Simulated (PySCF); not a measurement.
# C2H6Hg (dimethylmercury): levels of theory compared

Aim: a comparison of 6 runs (PBE0/def2-SVP, TPSS/def2-SVP, PBE0/def2-SVPD, BLYP/def2-TZVP, PBE0/def2-TZVP, CCSD(T)/def2-SVP) of C2H6Hg (dimethylmercury). Input form: a Python script.

The calculation is run with PySCF 2.14.0.

**1. The molecule**

C2H6Hg has 9 atoms, charge 0, and is taken as a singlet. As SMILES, `[CH3][Hg][CH3]`. Geometry: a GFN2-xTB relaxation, a rough one for these elements and not checked as a minimum.

Bond lengths: C1–Hg2 2.349 Å, Hg2–C3 2.349 Å, C1–H4 1.091 Å, C1–H5 1.091 Å, C1–H6 1.091 Å, C3–H7 1.091 Å, C3–H8 1.091 Å, C3–H9 1.090 Å. Some angles: C1–Hg2–C3 179.7°, Hg2–C1–H4 110.4°, Hg2–C1–H5 110.7°, Hg2–C1–H6 110.5°, Hg2–C3–H7 110.4°, Hg2–C3–H8 110.7°, Hg2–C3–H9 110.5°, H4–C1–H5 108.3°, H4–C1–H6 108.3°, H5–C1–H6 108.4°.

**2. Energy and forces at PBE0/def2-SVP (core potential) (run 1)**

File job.py:

```python
from pyscf import gto, dft

molecule = gto.M(
    atom='''
C     -1.171520     1.585600    -1.276230
Hg     0.005690     0.001780    -0.002770
C      1.173120    -1.585010     1.276040
H     -2.072250     1.139980    -1.700140
H     -0.554690     1.957820    -2.094910
H     -1.466830     2.432430    -0.655770
H      0.717000    -2.569730     1.168000
H      2.213040    -1.650380     0.954010
H      1.156440    -1.312490     2.331780
''',
    verbose=4,
    charge=0,
    basis='def2-svp',
    max_memory=1860,
    ecp={'Hg': 'def2-svp'},
)

myscf = dft.RKS(molecule)
myscf.xc = 'pbe0'
myscf.grids.level = 5
myscf.conv_tol = 1e-10
myscf.kernel()
if not myscf.converged:
    myscf = myscf.newton().run(myscf.mo_coeff, myscf.mo_occ)

e_final = myscf.e_tot
print('E(%s) = %.9f' % ('PBE0', e_final))
grad = myscf.nuc_grad_method().kernel()
myscf.analyze()
```

On the command line:

```sh
$ OMP_NUM_THREADS=1 python job.py
```

The log of the run:

```text
PySCF version 2.14.0

[... 78 lines left out ...]
converged SCF energy = -233.095451771472
[... 27 lines left out ...]
MO #6   energy= -2.63633998396488  occ= 2
[... 11 lines left out ...]
MO #18  energy= -0.334453670636192 occ= 2
[... 11 lines left out ...]
MO #30  energy= 0.244879530746905  occ= 0
[... 11 lines left out ...]
MO #42  energy= 0.694771996783185  occ= 0
[... 11 lines left out ...]
MO #54  energy= 1.19053663645466   occ= 0
[... 11 lines left out ...]
MO #66  energy= 1.6904009672416    occ= 0
[... 11 lines left out ...]
MO #78  energy= 2.36462111647431   occ= 0
[... 11 lines left out ...]
MO #90  energy= 121.461276563424   occ= 0
[... 102 lines left out ...]
Dipole moment(X, Y, Z, Debye): -0.00072, -0.00195, -0.00021
```

It took 63 s on 1 thread of Intel Xeon at 2.50GHz (Skylake/Cascade Lake), shared host; peak memory 0.88 GiB.

**3. Energy and forces at TPSS/def2-SVP (core potential) (run 2)**

File input.py:

```python
# dimethylmercury
from pyscf import gto, dft

mol = gto.M(
    atom='''
C     -2.213852     2.996350    -2.411725
Hg     0.010753     0.003364    -0.005235
C      2.216876    -2.995235     2.411366
H     -3.915985     2.154250    -3.212799
H     -1.048212     3.699744    -3.958806
H     -2.771907     4.596627    -1.239226
H      1.354934    -4.856086     2.207200
H      4.182040    -3.118766     1.802818
H      2.185355    -2.480247     4.406426
''',
    basis='def2-svp',
    spin=0,
    verbose=3,
    unit='bohr',
    ecp={'Hg': 'def2-svp'},
    max_memory=1860,
)

mf = dft.RKS(mol)
mf.xc = 'tpss'
mf.conv_tol = 1e-10
mf.grids.level = 5
mf.kernel()
if not mf.converged:
    mf = mf.newton().run(mf.mo_coeff, mf.mo_occ)

e_final = mf.e_tot
print('Final energy', e_final)
grad = mf.nuc_grad_method().kernel()
mf.analyze()
```

On the command line:

```sh
$ OMP_NUM_THREADS=1 python input.py
```

The log of the run:

```text
converged SCF energy = -233.18604493579
[... 11 lines left out ...]
MO #2   energy= -9.99513765083788  occ= 2
[... 10 lines left out ...]
MO #13  energy= -0.391446100410581 occ= 2
[... 10 lines left out ...]
MO #24  energy= 0.0828914123580269 occ= 0
[... 10 lines left out ...]
MO #35  energy= 0.470593868275257  occ= 0
[... 10 lines left out ...]
MO #46  energy= 0.674603473414552  occ= 0
[... 10 lines left out ...]
MO #57  energy= 1.48748931971139   occ= 0
[... 10 lines left out ...]
MO #68  energy= 1.76381692228862   occ= 0
[... 10 lines left out ...]
MO #79  energy= 2.43378240860095   occ= 0
[... 10 lines left out ...]
MO #90  energy= 121.378225818003   occ= 0
[... 10 lines left out ...]
Dipole moment(X, Y, Z, Debye): -0.00084, -0.00201,  0.00017
```

Wall time 99 s (1 thread of Intel Xeon at 2.50GHz (Skylake/Cascade Lake), shared host); peak memory 0.89 GiB.

Runs 3 to 4 aren't shown in full; the table further down has their settings and results.

**4. Energy and forces at PBE0/def2-TZVP (core potential) (run 5)**

File run.py:

```python
from pyscf import gto, dft

system = gto.M(
    atom='''
C   -1.171520   1.585600  -1.276230
Hg   0.005690   0.001780  -0.002770
C    1.173120  -1.585010   1.276040
H   -2.072250   1.139980  -1.700140
H   -0.554690   1.957820  -2.094910
H   -1.466830   2.432430  -0.655770
H    0.717000  -2.569730   1.168000
H    2.213040  -1.650380   0.954010
H    1.156440  -1.312490   2.331780
''',
    ecp={'Hg': 'def2-svp'},
    basis='def2-tzvp',
    verbose=4,
    max_memory=1860,
    charge=0,
)

ks = dft.RKS(system, xc='pbe0')
ks.grids.level = 5
ks.conv_tol = 1e-10
ks.kernel()
if not ks.converged:
    ks = ks.newton().run(ks.mo_coeff, ks.mo_occ)

e_final = ks.e_tot
print(f'total energy: {e_final:.8f} hartree')
grad = ks.nuc_grad_method().kernel()
ks.analyze()
```

On the command line:

```sh
$ OMP_NUM_THREADS=1 python run.py
```

The log of the run:

```text
PySCF version 2.14.0

[... 100 lines left out ...]
Two-electron Energy =                  245.084027045643353
[... 19 lines left out ...]
MO #16  energy= -0.386376316067193 occ= 2
[... 17 lines left out ...]
MO #34  energy= 0.228014924650319  occ= 0
[... 17 lines left out ...]
MO #52  energy= 0.66473220636239   occ= 0
[... 17 lines left out ...]
MO #70  energy= 1.50975733873634   occ= 0
[... 17 lines left out ...]
MO #88  energy= 1.90366197349891   occ= 0
[... 17 lines left out ...]
MO #106 energy= 2.60481768638415   occ= 0
[... 17 lines left out ...]
MO #124 energy= 3.52270722892281   occ= 0
[... 18 lines left out ...]
WARN: Weak orthogonality for localized orbitals 2.7557716353667097e-09
[... 154 lines left out ...]
Dipole moment(X, Y, Z, Debye): -0.00025, -0.00168, -0.00026
```

Wall time 2.4 min (1 thread of Intel Xeon at 2.50GHz (Skylake/Cascade Lake), shared host); peak memory 1.6 GiB.

**5. The energy at CCSD(T)/def2-SVP (core potential) (run 6)**

File start.xyz:

```xyz
9

C     -1.171520     1.585600    -1.276230
Hg     0.005690     0.001780    -0.002770
C      1.173120    -1.585010     1.276040
H     -2.072250     1.139980    -1.700140
H     -0.554690     1.957820    -2.094910
H     -1.466830     2.432430    -0.655770
H      0.717000    -2.569730     1.168000
H      2.213040    -1.650380     0.954010
H      1.156440    -1.312490     2.331780
```

File calc.py:

```python
from pyscf import gto, scf, cc

molecule = gto.M(
    atom='start.xyz',
    verbose=4,
    basis='def2-svp',
    ecp={'Hg': 'def2-svp'},
    max_memory=1860,
)

hf = scf.RHF(molecule)
hf.conv_tol = 1e-10
hf.kernel()
if not hf.converged:
    hf = hf.newton().run(hf.mo_coeff, hf.mo_occ)

mycc = cc.CCSD(hf, frozen=2)
mycc.kernel()
e_t = mycc.ccsd_t()
energy = mycc.e_tot + e_t
print(f'total energy: {energy:.8f} hartree')
dip = hf.dip_moment()
pop, q = hf.mulliken_pop()
```

On the command line:

```sh
$ OMP_NUM_THREADS=1 python calc.py
```

The log of the run:

```text
PySCF version 2.14.0

[... 63 lines left out ...]
converged SCF energy = -231.63077475098
[... 12 lines left out ...]
Init t2, MP2 energy = -232.311835078153  E_corr(MP2) -0.681060327173362
[... 14 lines left out ...]
CCSD converged
[... 2 lines left out ...]
total energy: -232.34108800 hartree
Dipole moment(X, Y, Z, Debye):  0.00211, -0.00139, -0.00178
[... 100 lines left out ...]
charge of    8H =      0.05502
```

Wall time 2.3 min (1 thread of Intel Xeon at 2.50GHz (Skylake/Cascade Lake), shared host); peak memory 0.63 GiB.

**6. The series**

```tsv
run	level	task	integration grid	frozen core orbitals	energy (Eh)	dipole moment (D) of the reference	HOMO energy (eV)	LUMO energy (eV)	wall time
1	PBE0/def2-SVP (core potential)	gradient	5	–	-233.095452	0.00	-6.69	-0.35	63 s
2	TPSS/def2-SVP (core potential)	gradient	5	–	-233.186045	0.00	-5.73	-1.06	99 s
3	PBE0/def2-SVPD (core potential)	gradient	5	–	-233.100893	0.00	-6.74	-0.50	1.7 min
4	BLYP/def2-TZVP (core potential)	gradient	5	–	-233.236036	0.00	-5.64	-1.31	2.3 min
5	PBE0/def2-TZVP (core potential)	gradient	5	–	-233.194381	0.00	-6.75	-0.49	2.4 min
6	CCSD(T)/def2-SVP (core potential)	energy	–	2	-232.341088	0.00	-8.80	2.49	2.3 min
```

**7. What came out**

| quantity | value |
| --- | --- |
| run 6: total energy | -232.34109 Eh |
| run 6: dipole moment (Hartree–Fock density) | 0.00 D |
| run 6: HOMO energy (Hartree–Fock orbitals) | -8.80 eV |
| run 6: LUMO energy (Hartree–Fock orbitals) | 2.49 eV |
| run 6: HOMO–LUMO gap (Hartree–Fock orbitals) | 11.29 eV |
| run 6: correlation energy (2 core orbitals frozen) | -710.3 mEh |
| run 6: (T) correction | -20.10 mEh |
| run 6: T1 diagnostic | 0.016 |

What this shows: Among the runs that give it from their own density at one geometry, the HOMO–LUMO gap runs from 4.33 eV (BLYP/def2-TZVP) to 6.35 eV (PBE0/def2-SVP). Basis or surroundings differ between these two runs. Totals of different functionals can't be ranked against each other. All runs together took 11 min, the longest 2.4 min.
